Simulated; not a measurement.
# UPBE/STO-3G run of CH4N (methyl amino radical)

Aim: the electronic atomisation energy of CH4N (methyl amino radical) at UPBE/STO-3G, from 4 runs. 

Program for the calculation: unnamed code.

43 further runs of the same task are left out: 43 set aside as unsound or not needed.

### Step 1. The system as given

The species is CH4N (6 atoms), meant as a doublet with charge 0. As SMILES, `C[NH]`. The coordinates come from a PBE0-D4/def2-TZVP relaxation.

Bond lengths: C1–N2 1.430 Å, C1–H3 1.101 Å, C1–H4 1.091 Å, C1–H5 1.101 Å, N2–H6 1.025 Å. Angles: C1–N2–H6 106.9°, N2–C1–H3 111.4°, N2–C1–H4 110.8°, N2–C1–H5 111.7°, H3–C1–H4 108.5°, H3–C1–H5 105.6°, H4–C1–H5 108.6°.

### Step 2. The energy at UPBE/STO-3G

The input, run.yaml:

```yaml
crystal:
  periodic: [false, false, false]
  atoms:
    - {symbol: C, position_ang: [-0.068100, -0.273300, -0.237300]}
    - {symbol: N, position_ang: [-0.284200, 0.423100, 0.992400]}
    - {symbol: H, position_ang: [-0.267300, 0.373500, -1.106000]}
    - {symbol: H, position_ang: [-0.712900, -1.151300, -0.303700]}
    - {symbol: H, position_ang: [0.978900, -0.597100, -0.342200]}
    - {symbol: H, position_ang: [0.353600, 1.225100, 0.996700]}
basis:
  gaussian: {orbitals: STO-3G}
magnetization: {spin_polarized: true, initial_magnetization: 1}
hamiltonian: {xc: {name: PBE}}
accuracy: high
```

On the command line:

```sh
$ dft run run.yaml --threads 1 --pin off --max-ram 2610MiB --events-out events.jsonl --progress --plain --runs-dir runs
```

Output:

```text
Warning: RAYON_NUM_THREADS=1 ignored (pool sized by the plan → 1); use --threads N
Functional definition: PBE
  name "PBE"
  parameter kappa = 0.804
  parameter beta = 0.06672455060314922
  exchange = pbe_x(kappa = kappa, mu = beta*pi^2/3)
  correlation = pbe_c(beta = beta)
231 factors; integrals over basis functions are off by at most 2.6e-8 eV
mean field evaluation 1: about -2553.3449 eV, gradient 7.9e0 eV
mean field evaluation 2: about -2553.3433 eV, gradient 8.8e0 eV
mean field evaluation 4: about -2553.8137 eV, gradient 3.6e-1 eV
mean field evaluation 8: about -2553.7612 eV, gradient 1.9e-3 eV
mean field evaluation 16: about -2553.7612 eV, gradient 1.1e-7 eV
mean field -2553.76121068 eV, -93.8489934909 hartree, gradient 5.2e-8 eV, S^2 0.751896; 0 other end points of the search recorded, 0 dependent functions left out
reference -2553.76121250 eV, -93.8489935580 hartree; 9, 8 occupied and 5, 6 virtual orbitals, 231 factors
Total energy: -2553.76121250 eV, -93.8489935580 hartree
```

Run time: 0.82 s. Hardware: 1 thread of Intel Xeon 6975P-C (Granite Rapids), shared host; peak memory 0.15 GiB.

### Step 3. The C atom

The input, job.yaml:

```yaml
crystal:
  periodic: [false, false, false]
  atoms:
    - symbol: C
      position_ang: [0.000000, 0.000000, 0.000000]
basis:
  gaussian: {orbitals: STO-3G}
magnetization: {spin_polarized: true, initial_magnetization: 2}
hamiltonian: {xc: pbe}
accuracy: high
```

Run the same way, it converges to -37.28683 Eh (log not shown).

### Step 4. The H atom, same level

The input, input.yaml:

```yaml
crystal:
  periodic: [false, false, false]
  atoms:
    - symbol: H
      position_ang: [0.000000, 0.000000, 0.000000]
basis:
  gaussian: {orbitals: STO-3G}
accuracy: high
hamiltonian: {xc: pbe}
magnetization: {spin_polarized: true, initial_magnetization: 1}
```

Run the same way, it converges to -0.46438 Eh (log not shown).

### Step 5. The N atom

The input, in.yaml:

```yaml
crystal:
  periodic: [false, false, false]
  atoms:
    - {symbol: N, position_ang: [0.000000, 0.000000, 0.000000]}
basis:
  gaussian: {orbitals: STO-3G}
magnetization: {spin_polarized: true, initial_magnetization: 3}
hamiltonian: {xc: pbe}
accuracy: high
```

Run the same way, it converges to -53.81470 Eh (log not shown).

### Step 6. What came out

Level: UPBE/STO-3G.

| quantity | value |
| --- | --- |
| molecule: total energy | -93.84899 Eh |
| molecule: ⟨S²⟩ | 0.752 |
| C atom: total energy | -37.28683 Eh |
| C atom: ⟨S²⟩ | 2.000 |
| H atom: total energy | -0.46438 Eh |
| H atom: ⟨S²⟩ | 0.750 |
| N atom: total energy | -53.81470 Eh |
| N atom: ⟨S²⟩ | 3.750 |
| electronic atomisation energy | 24.217 eV |

**Reading.** Taking the molecule apart into free atoms costs 24.22 eV (2337 kJ/mol), before zero-point energy and without spin-orbit coupling. In a minimal basis such a difference can be off by several eV, whatever the method.
